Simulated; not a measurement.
# CoPd: a trial structure relaxed, part 3 of 4

Aim: relax CoPd from this start, CoSn type (P6/mmm, No. 191), and see where it ends.

DFT PBE, scalar-relativistic, plane waves, PAW.

**4. The relaxation**

The input, input.yaml:

```yaml
crystal:
  lattice:
    - [4.9764427523, 0.0, 0.0]
    - [-2.4882213762, 4.309725844, 0.0]
    - [0.0, 0.0, 4.3021997792]
  atoms:
    - { symbol: Co, position: [0.5, 0.0, 0.0], spin: 2.11 }
    - { symbol: Co, position: [0.5, 0.5, 0.0], spin: 2.11 }
    - { symbol: Co, position: [0.0, 0.5, 0.0], spin: 2.11 }
    - { symbol: Pd, position: [0.0, 0.0, 0.0], spin: 0.39 }
    - { symbol: Pd, position: [0.3333333333, 0.6666666667, 0.5], spin: 0.39 }
    - { symbol: Pd, position: [0.6666666667, 0.3333333333, 0.5], spin: 0.39 }
basis:
  ecutwfc: 420
kpoints:
  mp_grid: { grid: [12, 12, 10] }
hamiltonian:
  xc: pbe
scf:
  occupations: { method: gaussian, width: 0.1 }
output:
  forces: true
  stress: true
  eigenvalues: true
  populations: true
magnetization:
  spin_polarized: true
relax:
  adjacent_minimum: "off"
  f_tol: 0.01
  max_steps: 80
  cell: { stress_tol: 0.05 }
```

Started as:

```
$ dft run input.yaml --threads 1 --pin off --max-ram 2560MiB --backend cpu --events-out ev --progress --plain --runs-dir out
```

What it wrote:

```text
Warning: RAYON_NUM_THREADS=1 ignored (pool sized by the plan → 1); use --threads N
Engine: dft, x86_64-unknown-linux-gnu
Pseudopotentials: kind: paw
Pseudopotential: Co, paw, valence charge 17, recommended cutoff 420 eV (normal), Co.paw
Pseudopotential: Pd, paw, valence charge 18, recommended cutoff 420 eV (normal), Pd.paw
Functional definition: PBE
  parameter kappa = 0.804
  parameter beta = 0.06672455060314922
  exchange = pbe_x(kappa = kappa, mu = beta*pi^2/3)
  correlation = pbe_c(beta = beta)
Crystal: 6 atoms, lattice volume = 92.270 Å³
Basis set: ecut = 420 eV, 1737 PW (Γ), exchange–correlation on 72×72×60 points (8 copies of the dense FFT grid, shifted against one another)
Bands: 68, of which v1, the nominal top of the filled ones, is band 53 counted from 1 (52 counted from 0)
Symmetry: 24 space group operations
Space group: P6/mmm (ITA 191), of the structure as read, at distance tolerance 4.5e-5 Å
Magnetic group: BNS 191.233 (UNI 1463), of the structure as read, at distance tolerance 4.5e-5 Å
k-points: 114 of 1440
Non-local potential: Co, projectors of the file, l = 0: 3, l = 1: 2, l = 2: 3, l = 3: 1
Non-local potential: Pd, projectors of the file, l = 0: 2, l = 1: 2, l = 2: 2, l = 3: 1
PAW form: soft (Blöchl's): semilocal exchange-correlation on the pseudo side does not see the compensation charge
PAW one-centre angular grid: Co, 590 points (default); XC on 64 Gauss nodes
PAW one-centre angular grid: Pd, 590 points (default); XC on 64 Gauss nodes
Initial density: superposition of atomic densities (chi_scale 0.1, normalization cell)
Starting moments: Σ|m| = 7.5 μB on 6 of 6 sites
Initial wavefunctions: pseudopotential atomic-orbital guess
Functional: x = pbe(κ = 0.804, μ = 0.2195149727645171), c = pbe(β = 0.06672455060314922)
SCF iter   1: F=—  HF=-36297.932690 eV  |F-HF|=—  |Δ(HF+E_count)|=         —  Δρ=1.29e-1 (↑9.97e-2 ↓1.29e-1)  dr2=7.65e1  dr2_m=2.45e-1  M=6.986 μB ∫|m|=7.131 μB  β_m=0.30  ethr=3.10e-3  ⟨swp⟩=5.9  Hψ=57307  notcnv=0  defer=30
Mixer restart at iter 1: flushing history
preconditioner: auto → Kerker (q_TF=auto, 2.788 Å⁻¹)  [metal: Δε(μ)=0.001 eV  Ē_g=7.879 eV  σ=0.100 eV  W_gap=0.00  n_scr=26 (ndim 8)  ℏωp=29.2 eV  f_vac=0.061  D(μ)=8.93/eV (n_scr^D=130)]
spin=Collinear: Kerker preconditioning applied to the charge; magnetization (m = ρ↑ − ρ↓) channel mixes plain (no charge-response kernel on spin).
SCF iter   2: F=—  HF=-36295.555960 eV  |F-HF|=—  |Δ(HF+E_count)|=    2.38e0  Δρ=5.23e-2 (↑3.39e-2 ↓5.23e-2)  dr2=1.08e1  dr2_m=1.27e-1  M=7.112 μB ∫|m|=7.337 μB  β_m=0.35  ethr=3.10e-3  ⟨swp⟩=3.0  Hψ=30031  notcnv=0  defer=1515
SCF iter   3: F=—  HF=-36294.753890 eV  |F-HF|=—  |Δ(HF+E_count)|=   8.02e-1  Δρ=2.78e-2 (↑1.91e-2 ↓2.78e-2)  dr2=3.32e0  dr2_m=6.91e-2  M=6.864 μB ∫|m|=7.208 μB  β_m=0.36  ethr=3.10e-3  ⟨swp⟩=2.2  Hψ=25838  notcnv=0  defer=1582
SCF iter   4: F=—  HF=-36294.767490 eV  |F-HF|=—  |Δ(HF+E_count)|=   1.36e-2  Δρ=1.60e-2 (↑1.28e-2 ↓1.60e-2)  dr2=8.39e-1  dr2_m=3.72e-2  M=6.779 μB ∫|m|=7.171 μB  β_m=0.60  ethr=3.10e-3  ⟨swp⟩=2.0  Hψ=17930  notcnv=0  defer=1605
SCF iter   5: F=—  HF=-36294.696024 eV  |F-HF|=—  |Δ(HF+E_count)|=   7.15e-2  Δρ=1.46e-2 (↑9.16e-3 ↓1.46e-2)  dr2=2.43e-1  dr2_m=1.08e-2  M=6.678 μB ∫|m|=7.169 μB  β_m=0.53  ethr=7.99e-4  ⟨swp⟩=2.9  Hψ=26808  notcnv=0  defer=1574
SCF iter   6: F=—  HF=-36294.680742 eV  |F-HF|=—  |Δ(HF+E_count)|=         —  Δρ=6.82e-3 (↑2.29e-3 ↓6.82e-3)  dr2=2.76e-2  dr2_m=1.14e-2  M=6.712 μB ∫|m|=7.228 μB  β_m=0.53  ethr=2.31e-4  ⟨swp⟩=2.2  Hψ=24907  notcnv=0  defer=1561
Mixer restart at iter 6: flushing history
SCF iter   7: F=—  HF=-36294.707969 eV  |F-HF|=—  |Δ(HF+E_count)|=   2.72e-2  Δρ=5.41e-3 (↑1.75e-3 ↓5.41e-3)  dr2=1.99e-2  dr2_m=8.71e-3  M=6.736 μB ∫|m|=7.253 μB  β_m=0.69  ethr=2.63e-5  ⟨swp⟩=2.0  Hψ=24767  notcnv=0  defer=1561
SCF iter   8: F=—  HF=-36294.721320 eV  |F-HF|=—  |Δ(HF+E_count)|=   1.34e-2  Δρ=1.30e-3 (↑1.06e-3 ↓1.30e-3)  dr2=2.84e-3  dr2_m=4.68e-4  M=6.765 μB ∫|m|=7.283 μB  β_m=0.82  ethr=1.90e-5  ⟨swp⟩=2.0  Hψ=25830  notcnv=0  defer=1561
SCF iter   9: F=—  HF=-36294.720851 eV  |F-HF|=—  |Δ(HF+E_count)|=   4.69e-4  Δρ=1.25e-3 (↑4.89e-4 ↓1.25e-3)  dr2=1.28e-3  dr2_m=1.65e-4  M=6.762 μB ∫|m|=7.280 μB  β_m=0.91  ethr=2.70e-6  ⟨swp⟩=2.1  Hψ=24809  notcnv=0  defer=1556
SCF iter  10: F=—  HF=-36294.721639 eV  |F-HF|=—  |Δ(HF+E_count)|=   7.87e-4  Δρ=3.99e-4 (↑3.99e-4 ↓2.40e-4)  dr2=1.85e-4  dr2_m=2.09e-5  M=6.762 μB ∫|m|=7.280 μB  β_m=0.85  ethr=1.22e-6  ⟨swp⟩=2.0  Hψ=27600  notcnv=0  defer=1556
SCF iter  11: F=—  HF=-36294.721585 eV  |F-HF|=—  |Δ(HF+E_count)|=   5.41e-5  Δρ=4.75e-4 (↑2.01e-4 ↓4.75e-4)  dr2=3.63e-4  dr2_m=1.83e-5  M=6.760 μB ∫|m|=7.277 μB  β_m=0.81  ethr=1.76e-7  ⟨swp⟩=2.0  Hψ=27819  notcnv=0  defer=1556
SCF iter  12: F=—  HF=-36294.721605 eV  |F-HF|=—  |Δ(HF+E_count)|=   2.07e-5  Δρ=2.85e-4 (↑9.69e-5 ↓2.85e-4)  dr2=1.32e-4  dr2_m=8.77e-6  M=6.760 μB ∫|m|=7.277 μB  β_m=0.91  ethr=1.76e-7  ⟨swp⟩=1.8  Hψ=18080  notcnv=0  defer=1556
SCF iter  13: F=—  HF=-36294.721603 eV  |F-HF|=—  |Δ(HF+E_count)|=   2.30e-6  Δρ=1.01e-4 (↑4.32e-5 ↓1.01e-4)  dr2=1.87e-5  dr2_m=8.13e-7  M=6.760 μB ∫|m|=7.278 μB  β_m=0.95  ethr=1.26e-7  ⟨swp⟩=1.1  Hψ=15558  notcnv=0  defer=1556
SCF iter  14: F=—  HF=-36294.721593 eV  |F-HF|=—  |Δ(HF+E_count)|=   1.03e-5  Δρ=2.04e-5 (↑1.39e-5 ↓2.04e-5)  dr2=1.11e-6  dr2_m=1.60e-8  M=6.760 μB ∫|m|=7.278 μB  β_m=0.98  ethr=1.78e-8  ⟨swp⟩=1.2  Hψ=15655  notcnv=0  defer=1556
SCF iter  15: F=—  HF=-36294.721593 eV  |F-HF|=—  |Δ(HF+E_count)|=   9.42e-8  Δρ=6.33e-6 (↑4.42e-6 ↓6.33e-6)  dr2=1.09e-7  dr2_m=3.61e-9  M=6.760 μB ∫|m|=7.278 μB  β_m=0.99  ethr=1.06e-9  ⟨swp⟩=2.0  Hψ=21378  notcnv=0  defer=1556
SCF iter  16: F=—  HF=-36294.721593 eV  |F-HF|=—  |Δ(HF+E_count)|=   8.88e-9  Δρ=6.91e-6 (↑1.59e-6 ↓6.91e-6)  dr2=6.30e-8  dr2_m=8.41e-9  M=6.760 μB ∫|m|=7.278 μB  β_m=0.99  ethr=1.04e-10  ⟨swp⟩=2.0  Hψ=23614  notcnv=0  defer=1556
SCF iter  17: F=-36294.721593 eV  HF=-36294.721593 eV  |F-HF|=1.33e-8  |Δ(HF+E_count)|=   1.18e-8  Δρ=3.10e-6 (↑9.17e-7 ↓3.10e-6)  dr2=1.48e-8  dr2_m=1.13e-9  M=6.760 μB ∫|m|=7.278 μB  ethr=6.00e-11  ⟨swp⟩=8.9  Hψ=68824  notcnv=0
SCF 1 converged in 17 iterations: F = -36294.721593 eV  dr2 = 1.48e-8
relax step   1: F+E_penalty+E_count = -36294.72159275 eV  Δ(F+E_penalty+E_count) = +0.000e0 eV  max|allowed force component| = 5.089e-17 eV/Å  Δτ_max = 0.0000 Å  P = +0.340 GPa  Ω = 92.270 Å³  (17 SCF iters, dr2 threshold 1.00e-7 eV, accepted)
[... 16 lines left out ...]
relax step   2: F+E_penalty+E_count = -36294.72174169 eV  Δ(F+E_penalty+E_count) = -1.489e-4 eV  max|allowed force component| = 1.122e-16 eV/Å  Δτ_max = 0.0000 Å  P = +0.061 GPa  Ω = 92.451 Å³  energy of the carried Pulay correction = -1.164e-4 eV  (9 SCF iters, dr2 threshold 4.45e-7 eV, accepted)
[... 12 lines left out ...]
relax step   3: F+E_penalty+E_count = -36294.72173872 eV  Δ(F+E_penalty+E_count) = +2.970e-6 eV  max|allowed force component| = 4.163e-17 eV/Å  Δτ_max = 0.0000 Å  P = -0.004 GPa  Ω = 92.492 Å³  energy of the carried Pulay correction = -1.424e-4 eV  (8 SCF iters, dr2 threshold 2.67e-8 eV, accepted)
[... 13 lines left out ...]
relax step   4: F+E_penalty+E_count = -36294.72187167 eV  Δ(F+E_penalty+E_count) = -1.329e-4 eV  max|allowed force component| = 1.619e-17 eV/Å  Δτ_max = 0.0000 Å  P = -0.003 GPa  Ω = 92.492 Å³  stress off target by 1.94e-2 GPa  SCF on the basis re-selected at this cell (its energy is not comparable with the rows above)  (9 SCF iters)
basis re-selected at this cell: Δ(F+E_penalty+E_count) = -1.329e-4 eV, ΔP = +0.000 GPa vs the last step (what re-selecting the basis moved, of the pressure what is left beyond the Pulay correction that the steps carried, after the strain that the cell walked since its last selection, with what the two solves' SCF thresholds leave and, on support functions, any second-order correction that the steps lacked; it is no measure of the basis error at this ecutwfc). This SCF's stress stands 1.94e-2 GPa from its target on what of the cell is left free (relax.cell.stress_tol is 5.00e-2 GPa) and its largest allowed force component is 1.62e-17 eV/Å (relax.f_tol is 1.00e-2 eV/Å): within both
SCF converged after 9 iterations
Magnetization: 6.7642 μB (55.8821 up, 49.1179 down)
Absolute magnetization: 7.2847 μB (∫|ρ↑−ρ↓|, with the PAW one-centre terms)
Spin contamination: 0.1759 ħ² per cell (⟨S²⟩ above its minimum at these occupations)
Per-site moments (μB) at R_I (Å): [(1.9612363442423708, 1.0275871650363353), (1.9612363442423717, 1.0275871650363353), (1.961236344242372, 1.0275871650363353), (0.36125851956804816, 1.0275871650363353), (0.36399758514942354, 1.067447818212795), (0.3639975851494237, 1.0674478182127953)]
Free energy (F): -36294.721872 eV
Harris-Foulkes:  -36294.721872 eV  (|F-HF|=0.00e0)
Internal energy: -36294.684937 eV  (E = F + TS)
E sigma→0 (E₀):  -36294.703404 eV
Entropy (-TS):   -0.036935 eV (-6.156 meV/atom)
Fermi energy:    15.348281 eV
--- Per-component energies (eV) ---
  E_band       = -1558.946938
  E_kinetic    = 2894.940104
  E_local      = -16994.364490  (includes V_loc(G=0)·N_el)
  E_nonlocal   = 2019.554389
  E_hartree    = 7112.449493
  E_xc         = -978.552191
  E_vxc        = -1244.173970  (∫ρ·V_xc dr)
  E_paw        = -15799.703687  (= ΣΔE_a)
  E_vpaw       = -2459.802905  (= ΣTr[D̂ρ^β])
  E_aug_tail   = 0.000923  (compensation charges beyond the density's cutoff)
  E_ewald      = -14549.009478
  E_smearing   = -0.036935  (= −TS)
  E_closure    = -0.000000  (closes the sum)
  Σ components = -36294.721872   (vs F -36294.721872, Δ=0.00e0)
--- Forces (eV/Å), atoms counted from 1 ---
  atom   1  Co    -0.00000000     0.00000000     0.00000000
  atom   2  Co    -0.00000000    -0.00000000     0.00000000
  atom   3  Co     0.00000000     0.00000000     0.00000000
  atom   4  Pd     0.00000000    -0.00000000     0.00000000
  atom   5  Pd     0.00000000    -0.00000000    -0.00000000
  atom   6  Pd     0.00000000    -0.00000000     0.00000000
  max |Σ_I F_I| component: 1.85e-17 eV/Å
--- Stress (GPa, compression-positive) ---
        0.004613      -0.000000       0.000000
        0.000000       0.004613      -0.000000
        0.000000      -0.000000      -0.019358
  P = ⅓ Tr σ = -0.0034 GPa (-0.034 kbar)
--- Band table (eV; the first three rows and the last of 228) ---
  k-point 0 ↑: bands = ["-80.9859", "-80.9596", "-80.9596", "-68.9670", "-68.9526", "-68.8993", "-44.3645", "-44.3645", "-44.3345", "-44.3088", "-44.3088", "-44.2755", "-44.1686", "-43.9702", "-43.9702", "-34.9274", "-34.9134", "-34.7939", "-34.7939", "-34.6198", "-34.6198", "-34.5293", "-34.5293", "-34.3345", "7.8128", "10.3277", "10.3277", "10.3322", "10.9150", "10.9150", "11.0706", "11.6824", "11.9113", "11.9131", "11.9131", "12.1450", "12.1450", "12.6507", "12.6507", "12.8200", "12.8200", "12.8905", "12.8905", "12.9138", "13.0554", "14.0478", "14.0478", "14.1027", "14.1277", "14.1277", "14.5601", "14.7766", "14.7766", "15.0119", "15.0119", "16.4499", "17.8587", "17.8587", "17.9732", "20.0556", "20.0556", "20.9012", "22.8220", "26.4722", "27.0010", "27.0010", "27.1056", "27.1056"]
[... 3 lines left out ...]
--- Relaxed structure (3 steps of the walk, 3 accepted, 1 SCFs on fresh bases) ---
  F+E_penalty+E_count = -36294.72187167 eV   max|allowed force component| = 1.619e-17 eV/Å   (the final SCF, on the basis selected at the relaxed cell)
  cell:  # Å, volume = 92.4916 Å³
    - [4.9822408001761715, 2.8901062251617648e-11, 1.1223601382993268e-33]
    - [-2.491120400113115, 4.314747100709424, -7.901061487621133e-35]
    - [7.258112232985096e-34, 4.66047206539043e-34, 4.302511645122381]
  atoms:
    - { symbol: Co, position: [0.5, -4.0389678347315804e-28, 0.0] }
    - { symbol: Co, position: [0.5, 0.5, -2.1382117680737565e-50] }
    - { symbol: Co, position: [5.551115123125783e-17, 0.5, -2.6727647100921956e-51] }
    - { symbol: Pd, position: [3.368920320379579e-35, -9.620331631375205e-36, 0.0] }
    - { symbol: Pd, position: [0.3333333333333333, 0.6666666666666666, 0.5] }
    - { symbol: Pd, position: [0.6666666666666667, 0.3333333333333333, 0.5] }
--- Löwdin populations: 6 sites ---
  site symbol       q [e]    m [muB]
     0     Co     17.0071     1.9518
     1     Co     17.0071     1.9518
     2     Co     17.0071     1.9518
     3     Pd     17.3561     0.4024
     4     Pd     17.3507     0.3803
     5     Pd     17.3507     0.3803
  spilling = 0.018298 (of n_electrons = 105.000000)
```

Run time: 5.4 min. Hardware: 1 thread of Intel Xeon 6975P-C (Granite Rapids), shared host; peak memory 1.2 GiB.

Relaxation path:

| step | E - E(step 1) (eV/cell) | largest force component (eV/Å) | pressure (GPa) | volume (Å³) |
| --- | --- | --- | --- | --- |
| 1 | 0.0000 | 0.0000 | 0.34 | 92.27 |
| 2 | -0.0001 | 0.0000 | 0.06 | 92.45 |
| 3 | -0.0001 | 0.0000 | 0.00 | 92.49 |
| 4 | -0.0003 | 0.0000 | 0.00 | 92.49 |

Step 1 is the start. Step 4 repeats the geometry before it on a plane-wave basis chosen anew for that cell, so its energy need not be comparable with the rows above.

|  | before | after | change |
| --- | --- | --- | --- |
| a (Å) | 4.976 | 4.982 | +0.1 % |
| b (Å) | 4.976 | 4.982 | +0.1 % |
| c (Å) | 4.302 | 4.303 | 0.0 % |
| volume (Å³/atom) | 15.38 | 15.42 | +0.2 % |
| shortest distance (Å) | 2.488 | 2.491 | +0.1 % |
| space group (0.01 Å) | P6/mmm | P6/mmm | same |

The run keeps the 24 symmetry operations of the start, so it could not have lowered the symmetry.

Per atom:

```
atom  moment in the atom's sphere (μB)  Löwdin electrons
 Co1                              1.96             17.01
 Co2                              1.96             17.01
 Co3                              1.96             17.01
 Pd4                              0.36             17.36
 Pd5                              0.36             17.35
 Pd6                              0.36             17.35
```

The Löwdin counts miss 1.92 of the 105 electrons, which the atomic orbitals do not span, so they are no charges.

(Continued in part 4 of 4.)
